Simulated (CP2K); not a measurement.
# RM1 run of C6H13Cl (2-chlorohexane), part 2 of 2

CP2K 2026.2.

**3. The distorted shape**

Contents of run.inp:

```
&GLOBAL
  PROJECT run
  RUN_TYPE ENERGY_FORCE
  PRINT_LEVEL MEDIUM
&END GLOBAL

&FORCE_EVAL
  METHOD QUICKSTEP
  &DFT
    CHARGE 0
    MULTIPLICITY 1
    &QS
      METHOD RM1
      EPS_DEFAULT 1.0E-10
      &SE
        &COULOMB
          CUTOFF [angstrom] 50
          RC_RANGE [angstrom] 0
        &END COULOMB
        &EXCHANGE
          CUTOFF [angstrom] 50
          RC_RANGE [angstrom] 0
        &END EXCHANGE
      &END SE
    &END QS
    &POISSON
      PERIODIC NONE
      POISSON_SOLVER ANALYTIC
    &END POISSON
    &SCF
      SCF_GUESS ATOMIC
      EPS_SCF 1.0E-07
      MAX_SCF 100
      ADDED_MOS 2
      &DIAGONALIZATION
        ALGORITHM STANDARD
      &END DIAGONALIZATION
      &MIXING
        METHOD DIRECT_P_MIXING
        ALPHA 0.4
      &END MIXING
    &END SCF
    &PRINT
      &MOMENTS
        PERIODIC F
        REFERENCE COM
        MAX_MOMENT 1
      &END MOMENTS
      &MO ON
        ENERGIES T
        OCCUPATION_NUMBERS T
        NDIGITS 6
        &EACH
          QS_SCF 0
        &END EACH
        ADD_LAST NUMERIC
      &END MO
      &HIRSHFELD OFF
      &END HIRSHFELD
    &END PRINT
  &END DFT
  &SUBSYS
    &CELL
      ABC [angstrom] 15.4 19.3 16
      PERIODIC NONE
    &END CELL
    &COORD
      UNIT bohr
      C      0.1764494    -4.4599804    -2.2138028
      C      0.4995642    -4.1384019     0.4935322
      C      1.4741697    -1.2602054     0.9688078
      C     -0.4193869     0.7483750     0.4354553
      C      0.3794079     3.4689117     0.5560406
      C     -1.5034718     5.6009347    -0.0930520
      Cl     1.1086570     3.9258739     4.1515998
      H      1.8112552    -4.4315174    -3.3715794
      H     -1.4832801    -3.5823538    -3.1289934
      H     -0.5900065    -6.5316777    -2.4193427
      H      2.0675834    -5.3407345     1.2374550
      H     -1.1645929    -4.2331509     1.5050516
      H      3.0723829    -0.8889952    -0.2572881
      H      1.8284083    -1.1300865     2.7247753
      H     -2.2333747     0.4075364     1.3556857
      H     -1.1814322     0.5840029    -1.8695798
      H      2.0449785     3.6890175    -0.2555269
      H     -3.3227376     4.9888335     0.8710957
      H     -1.9217683     5.3762557    -2.0863578
      H     -0.9652664     7.2691244     0.3593843
    &END COORD
    &TOPOLOGY
      &CENTER_COORDINATES
      &END CENTER_COORDINATES
    &END TOPOLOGY
  &END SUBSYS
  &PRINT
    &FORCES ON
    &END FORCES
  &END PRINT
&END FORCE_EVAL
```

Started as:

```console
OMP_NUM_THREADS=1 cp2k.psmp -i run.inp > run.out 2>&1
```

Log:

```text
CP2K| version string:                                       CP2K version 2026.2
 CP2K| Input file name                                                   run.inp

 GLOBAL| Basis set file name                                           BASIS_SET
 GLOBAL| Potential file name                                           POTENTIAL
 GLOBAL| Coordinate file name                                      __STD_INPUT__
 GLOBAL| Method name                                                        CP2K
 GLOBAL| Project name                                                        run
 GLOBAL| Run type                                                   ENERGY_FORCE
 GLOBAL| FFT library                                                       FFTW3
 GLOBAL| Diagonalization library                                       ScaLAPACK
 GLOBAL| Global print level                                               MEDIUM
 GLOBAL| Total number of message passing processes                             1
 GLOBAL| Number of threads for this process                                    1
 GLOBAL| CPU model name                                                  UNKNOWN

 CELL| Volume [angstrom^3]:                                          4755.520000
 CELL| Vector a [angstrom]:      15.400     0.000     0.000   |a| =    15.400000
 CELL| Vector b [angstrom]:       0.000    19.300     0.000   |b| =    19.300000
 CELL| Vector c [angstrom]:       0.000     0.000    16.000   |c| =    16.000000
 CELL| Angle (b,c), alpha [degree]:                                    90.000000
 CELL| Angle (a,c), beta  [degree]:                                    90.000000
 CELL| Angle (a,b), gamma [degree]:                                    90.000000
 CELL| Numerically orthorhombic:                                             YES
 CELL| Periodicity                                                          NONE

 GENERATE|  Preliminary Number of Bonds generated:                             0
 GENERATE|  Achieved consistency in connectivity generation.

                                   2008 - 2015

 SEMIEMPIRICAL|                             Coulomb Integral cutoff/taper values
 SEMIEMPIRICAL| Cutoff [a.u.]                                             94.486
 SEMIEMPIRICAL| Taper  [a.u.]                                             94.486
 SEMIEMPIRICAL| Range  [a.u.]                                              0.000

 SEMIEMPIRICAL|                            Exchange Integral cutoff/taper values
 SEMIEMPIRICAL| Cutoff [a.u.]                                             94.486
 SEMIEMPIRICAL| Taper  [a.u.]                                             94.486
 SEMIEMPIRICAL| Range  [a.u.]                                              0.000

 ATOMIC KIND INFORMATION

  1. Atomic kind: C                                     Number of atoms:       6

     Orbital Basis Set                                             Carbon_STO-6G

       Number of orbital shell sets:                                           2
       Number of orbital shells:                                               2
       Number of primitive Cartesian functions:                               12
       Number of Cartesian basis functions:                                    4
       Number of spherical basis functions:                                    4
       Norm type:                                                              2

     AE Potential information for                                         Carbon
       Gaussian exponent of the core charge distribution:               3.373250
       Electronic configuration (s p d ...):                       2   2   0   0

  2. Atomic kind: Cl                                    Number of atoms:       1

     Orbital Basis Set                                           Chlorine_STO-6G

       Number of orbital shell sets:                                           2
       Number of orbital shells:                                               2
       Number of primitive Cartesian functions:                               12
       Number of Cartesian basis functions:                                    4
       Number of spherical basis functions:                                    4
       Norm type:                                                              2

     AE Potential information for                                       Chlorine
       Gaussian exponent of the core charge distribution:               2.040608
       Electronic configuration (s p d ...):                       2   5   0   0

  3. Atomic kind: H                                     Number of atoms:      13

     Orbital Basis Set                                           Hydrogen_STO-6G

       Number of orbital shell sets:                                           1
       Number of orbital shells:                                               1
       Number of primitive Cartesian functions:                                6
       Number of Cartesian basis functions:                                    1
       Number of spherical basis functions:                                    1
       Norm type:                                                              2

     AE Potential information for                                       Hydrogen
       Gaussian exponent of the core charge distribution:              12.500000
       Electronic configuration (s p d ...):                       1   0   0   0

 MOLECULE KIND INFORMATION

 All atoms are their own molecule, skipping detailed information

 TOTAL NUMBERS AND MAXIMUM NUMBERS

  Total number of            - Atomic kinds:                                   3
                             - Atoms:                                         20
                             - Shell sets:                                    27
                             - Shells:                                        27
                             - Primitive Cartesian functions:                162
                             - Cartesian basis functions:                     41
                             - Spherical basis functions:                     41

  Maximum angular momentum of the orbital basis functions:                     1

 MODULE QUICKSTEP: ATOMIC COORDINATES IN ANGSTROM

   Atom Kind Element         X             Y             Z       Z(eff)     Mass
      1    1 C     6      7.859614      7.094760      6.622122   4.0000  12.0107
      2    1 C     6      8.030599      7.264932      8.054781   4.0000  12.0107
      3    1 C     6      8.546338      8.788008      8.306286   4.0000  12.0107
      4    1 C     6      7.544311      9.850903      8.024049   4.0000  12.0107
      5    1 C     6      7.967015     11.290549      8.087860   4.0000  12.0107
      6    1 C     6      6.970638     12.418767      7.744374   4.0000  12.0107
[... 12 lines of this table left out ...]
     19    3 H     1      6.749285     12.299872      6.689562   1.0000   1.0079
     20    3 H     1      7.255444     13.301535      7.983793   1.0000   1.0079

 SCF PARAMETERS         Density guess:                                    ATOMIC
                        --------------------------------------------------------
                        max_scf:                                             100
                        max_scf_history:                                       0
                        max_diis:                                              4
                        --------------------------------------------------------
                        eps_scf:                                        1.00E-07
                        eps_scf_history:                                0.00E+00
                        eps_diis:                                       1.00E-01
                        eps_eigval:                                     1.00E-05
                        --------------------------------------------------------
                        level_shift [a.u.]:                             0.000000
                        added MOs                                         2    0
                        --------------------------------------------------------
                        Mixing method:                           DIRECT_P_MIXING
                        --------------------------------------------------------
                        No outer SCF

 PW_GRID| Information for grid number                                          1
 PW_GRID| Cutoff [a.u.]                                                      1.0
 PW_GRID| spherical cutoff:                                                   NO
 PW_GRID|   Bounds   1             -7       7                Points:          15
 PW_GRID|   Bounds   2             -9       8                Points:          18
 PW_GRID|   Bounds   3             -7       7                Points:          15
 PW_GRID| Volume element (a.u.^3)   7.924         Volume (a.u.^3)     32091.8401
 PW_GRID| Grid span                                                    FULLSPACE

 POISSON| Solver                                                        ANALYTIC
 POISSON| Periodicity                                                       NONE

 Extrapolation method: initial_guess

 Number of electrons:                                                         44
 Number of occupied orbitals:                                                 22
 Number of molecular orbitals:                                                24

 Number of orbital functions:                                                 41
 Number of independent orbital functions:                                     41

 SCF WAVEFUNCTION OPTIMIZATION

  Step     Update method      Time    Convergence         Total energy    Change
  ------------------------------------------------------------------------------
     1 P_Mix/Diag. 0.40E+00    0.0     0.84880572       -36.4422461441 -3.64E+01
     2 P_Mix/Diag. 0.40E+00    0.0     0.51385143       -40.3450898679 -3.90E+00
     3 P_Mix/Diag. 0.40E+00    0.0     0.32736227       -43.2658293130 -2.92E+00
     4 P_Mix/Diag. 0.40E+00    0.0     0.23725658       -45.2326491297 -1.97E+00
     5 P_Mix/Diag. 0.40E+00    0.0     0.16745638       -46.4924638667 -1.26E+00
     6 P_Mix/Diag. 0.40E+00    0.0     0.11667404       -47.2782960550 -7.86E-01
     7 P_Mix/Diag. 0.40E+00    0.0     0.08810314       -47.7612229561 -4.83E-01
     8 DIIS/Diag.  0.77E-02    0.0     0.12495081       -48.0554459217 -2.94E-01
     9 P_Mix/Diag. 0.40E+00    0.0     0.00076359       -48.5049345558 -4.49E-01
    10 DIIS/Diag.  0.84E-04    0.0     0.00075259       -48.5049353872 -8.31E-07
    11 DIIS/Diag.  0.16E-03    0.0     0.00037465       -48.5049375157 -2.13E-06
    12 DIIS/Diag.  0.23E-03    0.0     0.00038194       -48.5049368642  6.52E-07
    13 DIIS/Diag.  0.18E-03    0.0     0.00023991       -48.5049374107 -5.46E-07
    14 DIIS/Diag.  0.22E-03    0.0     0.00124262       -48.5049369839  4.27E-07
    15 DIIS/Diag.  0.62E-05    0.0     0.00001661       -48.5049381643 -1.18E-06
    16 DIIS/Diag.  0.25E-05    0.0     0.00000624       -48.5049381648 -5.02E-10
    17 DIIS/Diag.  0.83E-06    0.0     0.00000270       -48.5049381648 -3.99E-11
    18 DIIS/Diag.  0.15E-06    0.0     0.00000031       -48.5049381648 -5.23E-12
    19 DIIS/Diag.  0.97E-07    0.0     0.00000016       -48.5049381648 -8.53E-14
    20 DIIS/Diag.  0.92E-07    0.0     0.00000024       -48.5049381648 -2.13E-13
    21 DIIS/Diag.  0.53E-07    0.0     0.00000018       -48.5049381648 -1.28E-13
    22 DIIS/Diag.  0.60E-07    0.0     0.00000008       -48.5049381648  1.71E-13

  *** SCF run converged in    22 steps ***

  Core-core repulsion energy [eV]:                           4372.14290057862036
  Core Hamiltonian energy [eV]:                             -2051.25620011462570
  Two-electron integral energy [eV]:                        -7281.54638361219622
  Electronic energy [eV]:                                   -5692.02939192072336

  Total energy [eV]:                                        -1319.88649134210368

  Atomic reference energy [eV]:                              1320.25466617126949
  Heat of formation [kcal/mol]:                                 8.49031393116641

 MO| EIGENVALUES AND OCCUPATION NUMBERS
 MO|
 MO|  Index      Eigenvalue [a.u.]        Eigenvalue [eV]             Occupation
 MO|      1              -1.435950             -39.074177               2.000000
 MO|      2              -1.330568             -36.206589               2.000000
 MO|      3              -1.222196             -33.257640               2.000000
 MO|      4              -1.077181             -29.311573               2.000000
 MO|      5              -0.921043             -25.062861               2.000000
 MO|      6              -0.809885             -22.038084               2.000000
[... 16 lines of this table left out ...]
 MO|     23               0.014882               0.404959               0.000000
 MO|     24               0.103122               2.806097               0.000000
 MO| Sum:                                                              44.000000
 MO| E(Fermi):           -0.392716 a.u.        -10.686346 eV
 MO| Band gap:            0.407598 a.u.         11.091305 eV

 POPULATION ANALYSIS

  # Atom   Element   Kind        Atomic population                    Net charge
       1      C         1                 4.191295                     -0.191295
       2      C         1                 4.094809                     -0.094809
       3      C         1                 4.121472                     -0.121472
       4      C         1                 4.163750                     -0.163750
       5      C         1                 3.840277                      0.159723
       6      C         1                 4.191506                     -0.191506
[... 12 lines of this table left out ...]
      19      H         3                 0.930271                      0.069729
      20      H         3                 0.903266                      0.096734
 # Total charge                          44.000000                     -0.000000

 SE_DIPOLE| Dipole type                                             non-periodic
 SE_DIPOLE| Moment [a.u.]           0.42816572       0.36899548       1.28380603
 SE_DIPOLE| Moment [Debye]          1.08828860       0.93789286       3.26310914
 SE_DIPOLE| Derivative [a.u.]       0.00000000       0.00000000       0.00000000

 ENERGY| Total FORCE_EVAL ( QS ) energy [hartree]            -48.504938164844432

 FORCES| Atomic forces [hartree/bohr]
 FORCES|   Atom     x               y               z               |f|
 FORCES|      1 -5.35465891E-02 -6.98912143E-02 -3.11227500E-02   9.33843916E-02
 FORCES|      2  6.41826852E-02  7.11475624E-02  9.89514927E-03   9.63291581E-02
 FORCES|      3 -3.26346123E-02 -3.43993597E-02 -1.09725402E-01   1.19532413E-01
 FORCES|      4 -5.92880545E-02  8.68796435E-03 -9.25092645E-02   1.10220316E-01
 FORCES|      5 -6.00198647E-02 -1.34031409E-03  6.12111399E-02   8.57378810E-02
 FORCES|      6 -4.33862757E-02 -1.51826029E-01 -6.06874568E-03   1.58020067E-01
[... 13 lines of this table left out ...]
 FORCES|     20  3.36433414E-02  1.04960241E-01  2.97529852E-02   1.14165523E-01
 FORCES| Sum     2.08860707E-15 -1.94289029E-16 -6.17561557E-16
 FORCES| Total atomic force                                       2.18664354E-15

 MEMORY| Estimated peak process memory [MiB]                                 139

 -------------------------------------------------------------------------------
 ----                             MULTIGRID INFO                            ----
 -------------------------------------------------------------------------------
 total grid count     :           930              cutoff [a.u.]            1.00

 -------------------------------------------------------------------------------
 -                                                                             -
 -                                T I M I N G                                  -
 -                                                                             -
 -------------------------------------------------------------------------------
 SUBROUTINE                       CALLS  ASD         SELF TIME        TOTAL TIME
                                MAXIMUM       AVERAGE  MAXIMUM  AVERAGE  MAXIMUM
 CP2K                                 1  1.0    0.004    0.004    0.089    0.089
 qs_forces                            1  2.0    0.000    0.000    0.079    0.079
 qs_energies                          1  3.0    0.000    0.000    0.073    0.073
 scf_env_do_scf                       1  4.0    0.000    0.000    0.069    0.069
 scf_env_do_scf_inner_loop           22  5.0    0.003    0.003    0.069    0.069
 qs_scf_new_mos                      22  6.0    0.000    0.000    0.044    0.044
 calculate_dm_sparse                 22  7.0    0.000    0.000    0.023    0.023
 cp_dbcsr_plus_fm_fm_t               22  8.0    0.000    0.000    0.023    0.023
 rebuild_ks_matrix                   23  6.9    0.000    0.000    0.020    0.020
 build_se_fock_matrix                23  7.9    0.000    0.000    0.020    0.020
 qs_ks_update_qs_env                 22  6.0    0.000    0.000    0.019    0.019
 dbcsr_multiply_generic              22  9.0    0.001    0.001    0.017    0.017
 build_fock_matrix_coulomb           23  8.9    0.007    0.007    0.013    0.013
 eigensolver_simple                  22  7.0    0.001    0.001    0.008    0.008
 copy_dbcsr_to_fm                    22  7.0    0.000    0.000    0.008    0.008
 -------------------------------------------------------------------------------

 -------------------------------------------------------------------------------
```

It took 0.5 s on 1 thread of Arm Neoverse N1, shared host; peak memory 0.14 GiB.

**4. Outcome**

The summary covers parts 1 to 2.

Level: RM1.

| quantity | value |
| --- | --- |
| first shape: total energy | -48.59188 Eh |
| first shape: dipole moment | 2.32 D |
| first shape: HOMO energy | -10.85 eV |
| first shape: LUMO energy | 0.92 eV |
| first shape: HOMO–LUMO gap | 11.77 eV |
| first shape: heat of formation at this unrelaxed shape | -46.1 kcal/mol |
| first shape: largest force on an atom | 0.977 eV/Å |
| distorted shape: total energy | -48.50494 Eh |
| distorted shape: dipole moment | 3.57 D |
| distorted shape: HOMO energy | -10.69 eV |
| distorted shape: LUMO energy | 0.40 eV |
| distorted shape: HOMO–LUMO gap | 11.09 eV |
| distorted shape: heat of formation at this unrelaxed shape | 8.5 kcal/mol |
| distorted shape: largest force on an atom | 8.126 eV/Å |
| energy change with the atoms displaced | 2.366 eV |

**Reading.** With the atoms displaced the energy rises by 2.37 eV (228 kJ/mol). The first shape isn't relaxed at this level, so the change isn't measured from a minimum. The largest force (first shape) is 0.98 eV/Å: the shape isn't a stationary point for this species at this level.
